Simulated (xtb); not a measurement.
# C3H6AsB (SMILES [AsH2]BC1C=C1): GFN2-xTB

Aim: the vertical singlet–triplet gap of C3H6AsB at GFN2-xTB, from 2 runs. 

The calculation is run with xtb 6.7.1.

11 further runs of the same task are left out: 11 set aside as unsound or not needed.

### 1 The system as given

C3H6AsB: 11 atoms, total charge 0, spin state singlet. SMILES: `[AsH2]BC1C=C1`. The shape comes from GFN2-xTB, which is rough for such elements, and wasn't checked as a minimum. This is one conformer, not always the lowest.

Bond lengths: As1–B2 2.001 Å, B2–C3 1.534 Å, C3–C4 1.537 Å, C3–C5 1.538 Å, C4–C5 1.284 Å, As1–H6 1.504 Å, As1–H7 1.502 Å, B2–H8 1.177 Å, C3–H9 1.097 Å, C4–H10 1.061 Å, C5–H11 1.061 Å. Some angles: As1–B2–C3 121.3°, B2–C3–C4 121.4°, B2–C3–C5 120.9°, C4–C3–C5 49.4°, C3–C4–C5 65.3°, C3–C5–C4 65.3°, As1–B2–H8 120.3°, C3–B2–H8 118.3°, B2–As1–H6 95.2°, B2–As1–H7 94.2°.

### 2 Energy and gradient at GFN2-xTB

Input file .CHRG:

```
0
```

Input file .UHF:

```
0
```

Input file in.coord:

```
$coord angs
    -2.2752000     0.5786700     1.0819100  As
    -0.8684500    -0.2673900    -0.0629200  B
     0.6229800    -0.0157000     0.1916300  C
     1.6630600    -0.1643900    -0.9298500  C
     1.6652400    -1.1159900    -0.0671500  C
    -1.5489400     1.8847300     1.2489300  H
    -3.0421400     1.1374100    -0.0818900  H
    -1.1689400    -1.0383200    -0.8994000  H
     0.9055700     0.6974100     0.9756100  H
     2.0215800     0.3305500    -1.7971000  H
     2.0252400    -2.0269700     0.3402200  H
$end
```

On the command line:

```console
xtb in.coord --grad --gfn2 > out.txt 2> xtb.err
```

Standard output:

```text
* xtb version 6.7.1
[...]
          :  # basis functions                  32          :
[...]
          :  # electrons                        26          :
[...]
          :  Hamiltonian                  GFN2-xTB          :
[...]
          :  net charge                          0          :
          :  unpaired electrons                  0          :
[...]
   *** convergence criteria satisfied after 14 iterations ***
[...]
         ::                     SUMMARY                     ::
         :::::::::::::::::::::::::::::::::::::::::::::::::::::
         :: total energy             -12.950169412858 Eh    ::
         :: gradient norm              0.000895640617 Eh/a0 ::
         :: HOMO-LUMO gap              3.057432824987 eV    ::
         ::.................................................::
         :: SCC energy               -13.142214192177 Eh    ::
         :: -> isotropic ES            0.017789421374 Eh    ::
         :: -> anisotropic ES          0.000079348098 Eh    ::
         :: -> anisotropic XC          0.008068328003 Eh    ::
         :: -> dispersion             -0.006592959007 Eh    ::
         :: repulsion energy           0.192044779319 Eh    ::
         :: add. restraining           0.000000000000 Eh    ::
         :: total charge              -0.000000000000 e     ::
         :::::::::::::::::::::::::::::::::::::::::::::::::::::
[...]
        13        2.0000           -0.3598342              -9.7916 (HOMO)
        14                         -0.2474756              -6.7342 (LUMO)
[...]
     #   Z          covCN         q      C6AA      α(0)
     1  33 As       2.903     0.012   213.900    26.803
     2   5 B        2.791     0.209    18.163     7.124
     3   6 C        3.784    -0.098    22.396     6.741
     4   6 C        2.882    -0.024    28.604     8.768
     5   6 C        2.882    -0.025    28.630     8.772
     6   1 H        0.971    -0.043     3.915     3.092
     7   1 H        0.972    -0.035     3.730     3.018
     8   1 H        0.937    -0.119     6.291     3.921
     9   1 H        0.924     0.003     3.005     2.711
    10   1 H        0.927     0.061     2.186     2.312
    11   1 H        0.927     0.061     2.192     2.315
[...]
     #   Z sym  total        # sym  WBO       # sym  WBO       # sym  WBO
 ---------------------------------------------------------------------------
     1  33 As   3.027 --     2 B    1.056     6 H    0.964     7 H    0.953
     2   5 B    3.321 --     3 C    1.141     1 As   1.056     8 H    0.961
     3   6 C    3.869 --     2 B    1.141     9 H    0.964     4 C    0.863
                             5 C    0.859
     4   6 C    3.955 --     5 C    2.053    10 H    0.964     3 C    0.863
     5   6 C    3.955 --     4 C    2.053    11 H    0.964     3 C    0.859
     6   1 H    0.998 --     1 As   0.964
     7   1 H    0.998 --     1 As   0.953
     8   1 H    0.986 --     2 B    0.961
     9   1 H    1.000 --     3 C    0.964
    10   1 H    0.996 --     4 C    0.964
    11   1 H    0.996 --     5 C    0.964
 ---------------------------------------------------------------------------
[...]
molecular dipole:
                 x           y           z       tot (Debye)
 q only:        0.396      -0.212      -0.046
   full:        0.982      -0.272      -0.485       2.868
molecular quadrupole (traceless):
[...]
          | TOTAL ENERGY              -12.950169412858 Eh   |
          | GRADIENT NORM               0.000895640617 Eh/α |
          | HOMO-LUMO GAP               3.057432824987 eV   |
           -------------------------------------------------
[...]
```

Standard error:

```text
normal termination of xtb
```

Run time: 0.046 s. Hardware: 1 thread of Intel Xeon Platinum 8259CL at 2.50GHz (Skylake/Cascade Lake), shared host.

### 3 The triplet

.CHRG is that of step 2.

Input file .UHF:

```
2
```

Input file struc.xyz:

```xyz
11
start
As    -2.275200     0.578670     1.081910
B     -0.868450    -0.267390    -0.062920
C      0.622980    -0.015700     0.191630
C      1.663060    -0.164390    -0.929850
C      1.665240    -1.115990    -0.067150
H     -1.548940     1.884730     1.248930
H     -3.042140     1.137410    -0.081890
H     -1.168940    -1.038320    -0.899400
H      0.905570     0.697410     0.975610
H      2.021580     0.330550    -1.797100
H      2.025240    -2.026970     0.340220
```

On the command line:

```console
xtb struc.xyz --gfn 2 --grad --json > run.log 2> xtb.err
```

Standard output, shortened:

```text
* xtb version 6.7.1
[...]
          :  # basis functions                  32          :
[...]
          :  # electrons                        26          :
[...]
          :  Hamiltonian                  GFN2-xTB          :
[...]
          :  net charge                          0          :
          :  unpaired electrons                  2          :
[...]
   *** convergence criteria satisfied after 18 iterations ***
[...]
         ::                     SUMMARY                     ::
         :::::::::::::::::::::::::::::::::::::::::::::::::::::
         :: total energy             -12.824887544689 Eh    ::
         :: gradient norm              0.082619131315 Eh/a0 ::
         :: HOMO-LUMO gap              0.715020946092 eV    ::
         ::.................................................::
         :: SCC energy               -13.016932324008 Eh    ::
         :: -> isotropic ES            0.022668567379 Eh    ::
         :: -> anisotropic ES          0.001729148182 Eh    ::
         :: -> anisotropic XC          0.008620441093 Eh    ::
         :: -> dispersion             -0.006604763184 Eh    ::
         :: repulsion energy           0.192044779319 Eh    ::
         :: add. restraining           0.000000000000 Eh    ::
         :: total charge               0.000000000000 e     ::
         :::::::::::::::::::::::::::::::::::::::::::::::::::::
[...]
        14        1.0000           -0.2240863              -6.0977 (HOMO)
        15        0.0000           -0.1978098              -5.3827 (LUMO)
[...]
molecular dipole:
                 x           y           z       tot (Debye)
 q only:       -0.004       0.060       0.248
   full:        0.096       0.219       0.161       0.733
molecular quadrupole (traceless):
[...]
          | TOTAL ENERGY              -12.824887544689 Eh   |
          | GRADIENT NORM               0.082619131315 Eh/α |
          | HOMO-LUMO GAP               0.715020946092 eV   |
           -------------------------------------------------
[...]
```

Standard error:

```text
normal termination of xtb
```

Run time: 0.05 s. Hardware: 1 thread of Intel Xeon Platinum 8259CL at 2.50GHz (Skylake/Cascade Lake), shared host.

### 4 What came out

At GFN2-xTB:

| quantity | value |
| --- | --- |
| singlet: total energy | -12.95017 Eh |
| singlet: dipole moment | 2.87 D |
| singlet: HOMO energy | -9.79 eV |
| singlet: LUMO energy | -6.73 eV |
| singlet: HOMO–LUMO gap | 3.06 eV |
| singlet: dispersion energy | -17.31 kJ/mol |
| singlet: largest force on an atom | 0.028 eV/Å |
| singlet: mean polarisability (D4 model) | 75.6 bohr³ |
| triplet: total energy | -12.82489 Eh |
| triplet: dipole moment | 0.73 D |
| triplet: HOMO energy (partly filled) | -6.10 eV |
| triplet: LUMO energy | -5.38 eV |
| triplet: dispersion energy | -17.34 kJ/mol |
| triplet: largest force on an atom | 2.393 eV/Å |
| triplet: mean polarisability (D4 model) | 75.6 bohr³ |
| vertical energy of the triplet above the singlet | 3.409 eV |

The method runs without spin polarisation, so open shells lack the exchange term that lowers high spin: such gaps come out too high and can have the wrong sign. At this shape the triplet lies 3.41 eV (79 kcal/mol) above the singlet. Mulliken charges (singlet) run from -0.12 on H8 to +0.21 on B2. Mulliken charges (triplet) run from -0.12 on H8 to +0.12 on B2.
